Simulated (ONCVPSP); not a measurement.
**Pseudopotential generation for Gd: ONCV, LDA (Perdew-Wang 92)**

Task: generate the file, and judge it by its errors in other configurations, its logarithmic derivatives, its ghosts and its cutoff.

Method: ONCVPSP 4.0.1, LDA (Perdew-Wang 92), scalar-relativistic.

## (1) The atom and the settings

The settings as typed:

```json
{
  "element": "gadolinium (Gd, Z = 64)",
  "type": "optimised norm-conserving Vanderbilt (ONCV)",
  "frozen core": "[Kr] 4d10",
  "valence charge": "18",
  "reference configuration": "4f7 5s2 5p6 5d1 6s1.5 (charge +0.5)",
  "partial waves": "5s+6s: rc 2.15 bohr, ncon 3, nbas 6, qcut 5 1/bohr, 2 projectors; 5p: rc 1.80 bohr, ncon 4, nbas 7, qcut 4.7 1/bohr, 1 projector; 5d: rc 3.05 bohr, ncon 4, nbas 9, qcut 4.9 1/bohr, 2 projectors, debl 1.4 Ha; 4f: rc 1.30 bohr, ncon 4, nbas 9, qcut 11.8 1/bohr, 2 projectors, debl 1.7 Ha",
  "local potential": "polynomial inside 0.85 bohr (lpopt 5, dvloc0 0 Ha)",
  "core correction": "Teter function, fcfact 2, rcfact 1.25"
}
```

An earlier all-electron run gives the scale for the radii.

All-electron outer shells of the reference configuration (LDA (PZ), scalar-relativistic, ld1.x):

```json
{"shell": "4d", "level (eV)": "-150.64", "outermost node (bohr)": "0.27", "outermost maximum (bohr)": "0.56"}
{"shell": "5s", "level (eV)": "-52.93", "outermost node (bohr)": "0.65", "outermost maximum (bohr)": "1.20"}
{"shell": "5p", "level (eV)": "-30.42", "outermost node (bohr)": "0.70", "outermost maximum (bohr)": "1.35"}
{"shell": "4f", "level (eV)": "-11.96", "outermost node (bohr)": "–", "outermost maximum (bohr)": "0.56"}
{"shell": "6s", "level (eV)": "-6.83", "outermost node (bohr)": "1.60", "outermost maximum (bohr)": "3.25"}
{"shell": "5d", "level (eV)": "-5.54", "outermost node (bohr)": "0.79", "outermost maximum (bohr)": "1.95"}
{"shell": "6p", "level (eV)": "-3.55", "outermost node (bohr)": "1.91", "outermost maximum (bohr)": "4.28"}
```

## (2) The generation run

Gd.dat reads:

```
# ATOM AND REFERENCE CONFIGURATION
# atsym  z   nc   nv     iexc    psfile
  Gd 64.00    9    5  -001012      upf
#
#   n    l    f
    1    0    2.00
    2    0    2.00
    2    1    6.00
    3    0    2.00
    3    1    6.00
    3    2   10.00
    4    0    2.00
    4    1    6.00
    4    2   10.00
    4    3    7.00
    5    0    2.00
    5    1    6.00
    5    2    1.00
    6    0    1.50
#
# PSEUDOPOTENTIAL AND OPTIMIZATION
# lmax
    3
#
#   l,   rc,      ep,       ncon, nbas, qcut
    0    2.15    0.00    3    6    5.00
    1    1.80    0.00    4    7    4.70
    2    3.05    0.00    4    9    4.90
    3    1.30    0.00    4    9   11.80
#
# LOCAL POTENTIAL
# lloc, lpopt,  rc(5),   dvloc0
    4    5    0.85    0.00
#
# VANDERBILT-KLEINMAN-BYLANDER PROJECTORs
# l, nproj, debl
    0    2    2.10
    1    1    3.90
    2    2    1.40
    3    2    1.70
#
# MODEL CORE CHARGE
# icmod, fcfact, rcfact
    3    2.00    1.25
#
# LOG DERIVATIVE ANALYSIS
# epsh1, epsh2, depsh
   -3.00    5.00    0.02
#
# OUTPUT GRID
# rlmax, drl
    6.00    0.01
#
# TEST CONFIGURATIONS
# ncnf
    4
# nvcnf
#   n    l    f
    5
    4    3    7.00
    5    0    2.00
    5    1    6.00
    5    2    1.00
    6    0    2.00
#
    5
    4    3    7.00
    5    0    2.00
    5    1    6.00
    5    2    1.00
    6    0    1.00
#
    5
    4    3    7.00
    5    0    2.00
    5    1    6.00
    5    2    1.00
    6    0    0.00
#
    6
    4    3    7.00
    5    0    2.00
    5    1    6.00
    5    2    1.00
    6    0    0.00
    6    1    1.00
#
```

Launch:

```bash
$ oncvpsp.x < Gd.dat > Gd.out
```

Output in Gd.out (without the consistency checks and plot data):

```text
ONCVPSP  (Optimized Norm-Conservinng Vanderbilt PSeudopotential)
scalar-relativistic version 4.0.1

#   n    l    f        energy (Ha)
    1    0    2.00    -1.8396956E+03
    2    0    2.00    -3.0389332E+02
    2    1    6.00    -2.7055946E+02
    3    0    2.00    -6.7438945E+01
    3    1    6.00    -5.7112857E+01
    3    2   10.00    -4.3452075E+01
    4    0    2.00    -1.3654061E+01
    4    1    6.00    -1.0248074E+01
    4    2   10.00    -5.5358099E+00
    4    3    7.00    -4.3961727E-01
    5    0    2.00    -1.9453123E+00
    5    1    6.00    -1.1179975E+00
    5    2    1.00    -2.0365624E-01
    6    0    1.50    -2.5078269E-01

Reference configufation results
  iterations    31
  all-electron total energy (Ha)   -1.12634644D+04

Begin loop to  construct optimized pseudo wave functions
and semi-local pseudopoentials for all angular momenta

Calculating optimized projector #   1

 for l=   0

    Fraction of norm inside rc  0.951393
    Optimizing pswf for qcut=   5.00 a_B^-1,  ecut=  12.51 Ha
    Residual kinetic energy error=  1.62D-05 Ha

    Energy error per electron        Cutoff
         Ha          eV             Ha
         0.01000     0.27211        5.22
         0.00100     0.02721        8.73
         0.00010     0.00272       10.94
         0.00001     0.00027       18.87

Calculating optimized projector #   2

 for l=   0

    Fraction of norm inside rc  0.070979
    Optimizing pswf for qcut=   5.00 a_B^-1,  ecut=  12.51 Ha
    Residual kinetic energy error=  1.96D-05 Ha

    Energy error per electron        Cutoff
         Ha          eV             Ha
         0.01000     0.27211        2.78
         0.00100     0.02721        8.40
         0.00010     0.00272       10.97
         0.00001     0.00027       15.53

Calculating optimized projector #   1

 for l=   1

    Fraction of norm inside rc  0.714805
    Optimizing pswf for qcut=   4.70 a_B^-1,  ecut=  11.04 Ha
    Residual kinetic energy error=  2.34D-03 Ha

    Energy error per electron        Cutoff
         Ha          eV             Ha
         0.01000     0.27211        5.34
         0.00100     0.02721       21.10
         0.00010     0.00272       43.03
         0.00001     0.00027       54.01

   Wellstate for l =  2  n =  7
     eigenvalue =   1.1963
     asymptotic potential =   1.6963
     half-point radius =  5.1876

Calculating optimized projector #   1

 for l=   2

    Fraction of norm inside rc  0.694079
    Optimizing pswf for qcut=   4.89 a_B^-1,  ecut=  11.98 Ha
    Residual kinetic energy error=  3.01D-07 Ha

    Energy error per electron        Cutoff
         Ha          eV             Ha
         0.01000     0.27211        5.56
         0.00100     0.02721        7.52
         0.00010     0.00272        9.02
         0.00001     0.00027       10.45

Calculating optimized projector #   2

 for l=   2

    Fraction of norm inside rc  0.259425
    Optimizing pswf for qcut=   4.89 a_B^-1,  ecut=  11.98 Ha
    Residual kinetic energy error=  2.91D-06 Ha

    Energy error per electron        Cutoff
         Ha          eV             Ha
         0.01000     0.27211        6.80
         0.00100     0.02721        8.64
         0.00010     0.00272       10.20
         0.00001     0.00027       11.50

   Wellstate for l =  3  n =  5
     eigenvalue =   1.2604
     asymptotic potential =   1.7604
     half-point radius =  2.6585

Calculating optimized projector #   1

 for l=   3

    Fraction of norm inside rc  0.850407
    Optimizing pswf for qcut=  11.80 a_B^-1,  ecut=  69.67 Ha
    Residual kinetic energy error=  3.43D-04 Ha

    Energy error per electron        Cutoff
         Ha          eV             Ha
         0.01000     0.27211       58.57
         0.00100     0.02721       65.83
         0.00010     0.00272      142.94
         0.00001     0.00027      220.03

Calculating optimized projector #   2

 for l=   3

    Fraction of norm inside rc  0.097033
    Optimizing pswf for qcut=  11.80 a_B^-1,  ecut=  69.67 Ha
    Residual kinetic energy error=  4.01D-04 Ha

    Energy error per electron        Cutoff
         Ha          eV             Ha
         0.01000     0.27211       57.36
         0.00100     0.02721       66.11
         0.00010     0.00272       95.72
         0.00001     0.00027      232.68

Construct Vanderbilt / Kleinmman-Bylander projectors

B matrix Hermiticity error, ll=   0
   1   2    1.5337E-04

  Orthonormal projector coefficients  1.8839E+01  1.1545E+00

B matrix Hermiticity error, ll=   2
   1   2   -7.3805E-05

  Orthonormal projector coefficients -1.0897E+01  3.0078E+00

B matrix Hermiticity error, ll=   3
   1   2    4.0118E-04

  Orthonormal projector coefficients -1.0468E+01 -5.3931E+00

Model core correction analysis
  based on d2Exc/dn_idn_j

d2excae - all-electron derivatives

   -1.970712D-02   -1.218396D-02   -9.342349D-03   -3.521871D-03
   -1.359964D-03
   -1.218378D-02   -2.360818D-02   -2.103843D-02   -9.014020D-03
   -2.110038D-03
   -9.342200D-03   -2.103842D-02   -2.123562D-02   -1.236846D-02
   -3.720094D-03
   -3.521757D-03   -9.013959D-03   -1.236819D-02   -1.792241D-02
   -1.630015D-02
   -1.359825D-03   -2.109945D-03   -3.719535D-03   -1.629303D-02
   -2.652516D-02

d2excps - pseudofunction derivatives with no core correction

   -4.603296D-02   -2.483754D-02   -1.504629D-02   -4.172229D-03
   -2.493991D-03
   -2.483803D-02   -2.538641D-02   -2.135423D-02   -8.993447D-03
   -2.401353D-03
   -1.504646D-02   -2.135414D-02   -2.262084D-02   -1.295295D-02
   -3.746014D-03
   -4.172156D-03   -8.993352D-03   -1.295270D-02   -1.836984D-02
   -1.633614D-02
   -2.493937D-03   -2.401313D-03   -3.745455D-03   -1.632904D-02
   -2.655645D-02

rms 2nd derivative error    6.597344E-03

rmatch, rhocmatch    0.8619   17.8372

Teter function model core charge with specified parameters

d2excps - pseudofunction derivatives with core correction

   -3.782738D-02   -2.115721D-02   -1.359991D-02   -3.992229D-03
   -2.134468D-03
   -2.115737D-02   -2.253306D-02   -2.041275D-02   -8.850242D-03
   -2.124683D-03
   -1.359990D-02   -2.041262D-02   -2.209060D-02   -1.285279D-02
   -3.668994D-03
   -3.992135D-03   -8.850136D-03   -1.285253D-02   -1.834772D-02
   -1.632601D-02
   -2.134364D-03   -2.124582D-03   -3.668433D-03   -1.631891D-02
   -2.652846D-02

rms 2nd derivative error    4.607237E-03

Pseudoatom total energy -108.989035

Diagnostic tests using Vanderbilt-Kleinman-Bylander pseudopotentials
  1 or more projectors used as specified by nproj input data

   l    rcore       rmatch      e in        delta e   norm test  slope test

   0   2.1525917   2.2179490  -1.9453123   0.0000118   1.0001626   1.0001605
   0   2.1525917   2.2179490  -0.2507827   0.0000033   1.0000366   1.0000164

   1   1.8097568   1.8647049  -1.1179975  -0.0000061   0.9999969   1.0000104

   2   3.0636738   3.1566936  -0.2036562  -0.0000000   1.0000257   1.0000295
   2   3.0636738   3.1566936   1.1963438   0.0000117   1.0001028   1.0001028

   3   1.3023607   1.3419032  -0.4396173  -0.0000013   1.0002803   1.0002726
   3   1.3023607   1.3419032   1.2603827   0.0000403   1.0004776   1.0004776

 Testing for bound ghosts
   n   l    E NL Schr. Eq   E Basis Diag.   E Cutoff

       0                      -10.674840     27.80  WARNING - GHOST(-)
   1   0       -1.945301       -1.945274     27.80
   2   0       -0.250779       -0.226861     27.80

       1                       -4.587232     47.23  WARNING - GHOST(-)
   2   1       -1.118004       -1.117871     47.23

       2                      -11.324691     47.22  WARNING - GHOST(-)
   3   2       -0.203656       -0.203328     47.22

   4   3       -0.439619       -0.438191    291.23

 Testing for highly-localized positive-energy ghosts
       l    <radius>/rc     E Basis Diag.   E Cutoff

Test configuration 0

   n   l     f        eae           eps        diff
   1   0  2.0000-1839.69557028
   2   0  2.0000 -303.89331559
   2   1  6.0000 -270.55945918
   3   0  2.0000  -67.43894520
   3   1  6.0000  -57.11285711
   3   2 10.0000  -43.45207452
   4   0  2.0000  -13.65406070
   4   1  6.0000  -10.24807370
   4   2 10.0000   -5.53580992
   4   3  7.0000   -0.43961727   -0.43961862   -1.35D-06
   5   0  2.0000   -1.94531231   -1.94530052    1.18D-05
   5   1  6.0000   -1.11799749   -1.11800358   -6.09D-06
   5   2  1.0000   -0.20365624   -0.20365626   -2.27D-08
   6   0  1.5000   -0.25078269   -0.25077939    3.31D-06

    Total energies and differences
      AE_ref= -1.12634644D+04  AE_tst= -1.12634644D+04  dif=  0.00D+00
      PS_ref= -1.08989035D+02  PS_tst= -1.08989035D+02  dif= -2.44D-12
      PSP excitation error=  2.44D-12

Test configuration 1

   n   l     f        eae           eps        diff
   1   0  2.0000-1839.58252182
   2   0  2.0000 -303.78076381
   2   1  6.0000 -270.44687651
   3   0  2.0000  -67.32651584
   3   1  6.0000  -57.00042474
   3   2 10.0000  -43.33965182
   4   0  2.0000  -13.54158112
   4   1  6.0000  -10.13558318
   4   2 10.0000   -5.42331933
   4   3  7.0000   -0.32718721   -0.32661093    5.76D-04
   5   0  2.0000   -1.83279026   -1.83256240    2.28D-04
   5   1  6.0000   -1.00566899   -1.00566059    8.39D-06
   5   2  1.0000   -0.09886336   -0.09889936   -3.60D-05
   6   0  2.0000   -0.15689338   -0.15687998    1.34D-05

    Total energies and differences
      AE_ref= -1.12634644D+04  AE_tst= -1.12635660D+04  dif= -1.02D-01
      PS_ref= -1.08989035D+02  PS_tst= -1.09090655D+02  dif= -1.02D-01
      PSP excitation error=  2.12D-05

Test configuration 2

   n   l     f        eae           eps        diff
   1   0  2.0000-1839.82009663
   2   0  2.0000 -304.01721131
   2   1  6.0000 -270.68339737
   3   0  2.0000  -67.56258686
   3   1  6.0000  -57.23650401
   3   2 10.0000  -43.57572353
   4   0  2.0000  -13.77776827
   4   1  6.0000  -10.37180183
   4   2 10.0000   -5.65954852
   4   3  7.0000   -0.56322899   -0.56395975   -7.31D-04
   5   0  2.0000   -2.06898949   -2.06923313   -2.44D-04
   5   1  6.0000   -1.24118815   -1.24120852   -2.04D-05
   5   2  1.0000   -0.31765592   -0.31760443    5.15D-05
   6   0  1.0000   -0.35074742   -0.35076471   -1.73D-05

    Total energies and differences
      AE_ref= -1.12634644D+04  AE_tst= -1.12633143D+04  dif=  1.50D-01
      PS_ref= -1.08989035D+02  PS_tst= -1.08838862D+02  dif=  1.50D-01
      PSP excitation error= -4.29D-05

Test configuration 3

   n   l     f        eae           eps        diff
   1   0  2.0000-1840.09721170
   2   0  2.0000 -304.29259313
   2   1  6.0000 -270.95890160
   3   0  2.0000  -67.83707025
   3   1  6.0000  -57.51100440
   3   2 10.0000  -43.85025930
   4   0  2.0000  -14.05243533
   4   1  6.0000  -10.64653880
   4   2 10.0000   -5.93433578
   4   3  7.0000   -0.83755099   -0.84034656   -2.80D-03
   5   0  2.0000   -2.34336610   -2.34431366   -9.48D-04
   5   1  6.0000   -1.51360739   -1.51368820   -8.08D-05
   5   2  1.0000   -0.56611276   -0.56590944    2.03D-04

    Total energies and differences
      AE_ref= -1.12634644D+04  AE_tst= -1.12628597D+04  dif=  6.05D-01
      PS_ref= -1.08989035D+02  PS_tst= -1.08384073D+02  dif=  6.05D-01
      PSP excitation error= -2.19D-04

Test configuration 4

psatom: WARNING lschvkbb convergence error n,l,iter=   3   1   2
ea(ii),et,emin,emax -3.941258E-01 -4.335383E-01 -4.335383E-01 -4.335383E-01
run_config: WARNING for fully non-local PS atom, stg. 2
 WARNING no output for configuration 5
```

Wall time 6.7 s (1 thread of Intel Xeon Platinum 8375C at 2.90GHz, shared host).

All-electron and pseudo partial waves u(r) = r·R(r), from the program's wave files:

| r (bohr) | 5d AE | 5d PS | 5s AE | 5s PS |
| --- | --- | --- | --- | --- |
| 0.152 | 0.1737 | 0.0018 | 0.3158 | 0.1618 |
| 0.305 | -0.0985 | 0.0142 | -0.1646 | 0.3234 |
| 0.458 | -0.2701 | 0.0449 | -0.5488 | 0.4799 |
| 0.610 | -0.2060 | 0.0970 | -0.1641 | 0.6234 |
| 0.762 | -0.0352 | 0.1696 | 0.3862 | 0.7458 |
| 0.915 | 0.1512 | 0.2575 | 0.7885 | 0.8381 |
| 1.068 | 0.3126 | 0.3518 | 0.9866 | 0.8910 |
| 1.220 | 0.4368 | 0.4423 | 1.0268 | 0.9008 |
| 1.372 | 0.5262 | 0.5212 | 0.9701 | 0.8691 |
| 1.525 | 0.5862 | 0.5831 | 0.8631 | 0.8020 |
| 1.678 | 0.6222 | 0.6248 | 0.7380 | 0.7099 |
| 1.830 | 0.6398 | 0.6469 | 0.6145 | 0.6057 |
| 1.982 | 0.6437 | 0.6524 | 0.5016 | 0.5003 |
| 2.135 | 0.6375 | 0.6452 | 0.4028 | 0.4027 |
| 2.288 | 0.6240 | 0.6294 | 0.3197 | 0.3196 |
| 2.440 | 0.6057 | 0.6086 | 0.2518 | 0.2518 |
| 2.592 | 0.5839 | 0.5851 | 0.1970 | 0.1970 |
| 2.745 | 0.5598 | 0.5601 | 0.1530 | 0.1529 |
| 2.898 | 0.5344 | 0.5344 | 0.1182 | 0.1182 |
| 3.050 | 0.5086 | 0.5085 | 0.0911 | 0.0911 |
| 3.202 | 0.4825 | 0.4825 | 0.0700 | 0.0700 |
| 3.355 | 0.4565 | 0.4565 | 0.0536 | 0.0536 |
| 3.508 | 0.4308 | 0.4308 | 0.0409 | 0.0409 |
| 3.660 | 0.4060 | 0.4060 | 0.0312 | 0.0312 |
| 3.812 | 0.3819 | 0.3819 | 0.0237 | 0.0237 |
| 3.965 | 0.3584 | 0.3584 | 0.0180 | 0.0180 |

Densities times 4π (e/bohr³); a dash where the program caps the true core:

| r (bohr) | pseudo valence | true core | model core |
| --- | --- | --- | --- |
| 0.152 | 2.687 | – | 33.49 |
| 0.458 | 18.55 | – | 19.94 |
| 0.762 | 24.23 | 36.9 | 6.714 |
| 1.068 | 8.564 | 3.667 | 1.065 |
| 1.372 | 4.613 | 0.3417 | 0.04701 |
| 1.678 | 2.306 | 0.03245 | 0.000302 |
| 1.982 | 1.041 | 0.00326 | 0.000214 |
| 2.288 | 0.4807 | 0.0003355 | 2.749e-05 |
| 2.592 | 0.2482 | 3.61e-05 | 4.332e-06 |
| 2.898 | 0.1453 | 3.947e-06 | 3.571e-06 |
| 3.202 | 0.09442 | 4.619e-07 | 6.185e-08 |
| 3.508 | 0.06477 | 3.612e-08 | 0 |
| 3.812 | 0.04559 | 0 | 0 |

## (3) Transferability, from the output's test configurations

1 test gave no usable energy difference (4f7 5s2 5p6 5d1 6s0 6p1).

The tests as a table, with energies relative to 4f7 5s2 5p6 5d1 6s1.5.

| valence configuration | charge | ΔE all-electron (eV) | error AE − PS (meV) |
| --- | --- | --- | --- |
| 4f7 5s2 5p6 5d1 6s2 | 0 | -2.765 | +0.6 |
| 4f7 5s2 5p6 5d1 6s1 | +1 | 4.085 | -1.2 |
| 4f7 5s2 5p6 5d1 6s0 | +2 | 16.456 | -6.0 |

## (4) Scattering by logarithmic derivatives

Taken from the files of the generation run. The phase is arctan(r·R′/R) of the radial function R, unwrapped, with energies in Ha. A pole is an energy at which the radial function vanishes at the test radius. The pseudo phase is shifted by a multiple of π to meet the all-electron one at the reference energy. Levels narrower than the energy grid can be missing from the poles. The last column is the largest difference on the grid between −0.5 and +0.5 Ha.

```tsv
channel	radius (bohr)	reference (Ha)	poles AE	poles PS	window around the reference with phases within 0.05 rad (Ha)	largest difference near zero (rad)
s	2.18	-0.25	-1.69, 3.84	-1.69, 3.47	below 4.0	0.001
p	1.83	-1.12	0.12	0.10	below 2.0	0.003
d	3.10	-0.20	0.08, 2.44	0.08, 2.45	below 3.6	0.000
f	1.32	-0.44	0.22	0.22	the whole range	0.000
```

Phases (rad) along the scan:

| E (Ha) | p AE | p PS | s AE | s PS |
| --- | --- | --- | --- | --- |
| -2.98 | 1.072 | 1.074 | 1.180 | 1.180 |
| -2.54 | 0.890 | 0.891 | 0.917 | 0.916 |
| -2.10 | 0.455 | 0.455 | -0.952 | -0.952 |
| -1.66 | -0.465 | -0.466 | -1.589 | -1.589 |
| -1.22 | -1.101 | -1.101 | -1.744 | -1.744 |
| -0.78 | -1.357 | -1.357 | -1.861 | -1.861 |
| -0.34 | -1.486 | -1.487 | -2.018 | -2.018 |
| 0.10 | -1.569 | -1.571 | -2.337 | -2.337 |
| 0.54 | -1.632 | -1.637 | -3.145 | -3.149 |
| 0.98 | -1.691 | -1.700 | -3.999 | -4.007 |
| 1.42 | -1.753 | -1.771 | -4.337 | -4.344 |
| 1.86 | -1.831 | -1.870 | -4.486 | -4.494 |
| 2.30 | -1.946 | -2.039 | -4.569 | -4.578 |
| 2.74 | -2.153 | -2.429 | -4.623 | -4.637 |
| 3.18 | -2.612 | -3.358 | -4.664 | -4.683 |
| 3.62 | -3.463 | -4.078 | -4.697 | -4.728 |
| 4.06 | -4.050 | -4.351 | -4.727 | -4.782 |
| 4.50 | -4.303 | -4.478 | -4.756 | -4.879 |
| 4.94 | -4.430 | -4.553 | -4.788 | -5.352 |

## (5) Plane-wave cutoff and ghosts

From the same output: the cutoffs (Ha) at which the residual kinetic energy of the hardest occupied pseudo-wave falls to 1 and 0.1 mHa per electron are 66 Ha and 143 Ha.

The program's own ghost test: GHOST(-) flagged for s at -290.5 eV, p at -124.8 eV, d at -308.2 eV; no localised positive-energy state flagged.

Cutoff (Ha) at which the first wave of each channel reaches a given error (Ha per electron):

| error | s | p | d | f |
| --- | --- | --- | --- | --- |
| 1.0e-02 | 5.2 | 5.3 | 5.6 | 58.6 |
| 3.2e-03 | 7.4 | 9.8 | 6.6 | 62.4 |
| 1.0e-03 | 8.7 | 21.1 | 7.5 | 65.8 |
| 3.2e-04 | 9.9 | 38.1 | 8.3 | 71.1 |
| 1.0e-04 | 10.9 | 43.0 | 9.0 | 142.9 |
| 3.2e-05 | 11.9 | 47.0 | 9.7 | 200.3 |
| 1.0e-05 | 18.9 | 54.0 | 10.4 | 220.0 |

## (6) Outcome

```
                                                quantity                                                value
  cutoffs for 1 and 0.1 mHa per electron, occupied waves                                     66 Ha and 143 Ha
                                            bound ghosts    s at -290.48 eV, p at -124.82 eV, d at -308.16 eV
                                          GHOST(+) flags                                   none at low energy
                            largest test error (AE − PS)  -6.0 meV, for 4f7 5s2 5p6 5d1 6s0 (1 test unsolved)
largest phase difference near zero energy, channels read                                            0.003 rad
 rms error of d²Exc/dn², without and with the model core                                    6.60 and 4.61 mHa
```

In words: A bound ghost (s, p, d) makes it unfit for use: electrons can fall into a state that the atom doesn't have. By total energies transferability is good where solved: the largest error is 6.0 meV on 16.5 eV, for 4f7 5s2 5p6 5d1 6s0. Atomic tests can pass in spite of a ghost, since they solve only for the levels asked. Of the tests 1 gave no usable energy difference, which is a warning in itself. By its cutoff, 66 Ha for the looser tolerance, it is very hard. At the looser tolerance the 4f wave is the slowest; 5p needs 21 Ha. Near zero energy the phases of the channels with partial waves agree within 0.003 rad. These are tests on the free atom; a crystal test is still owed.
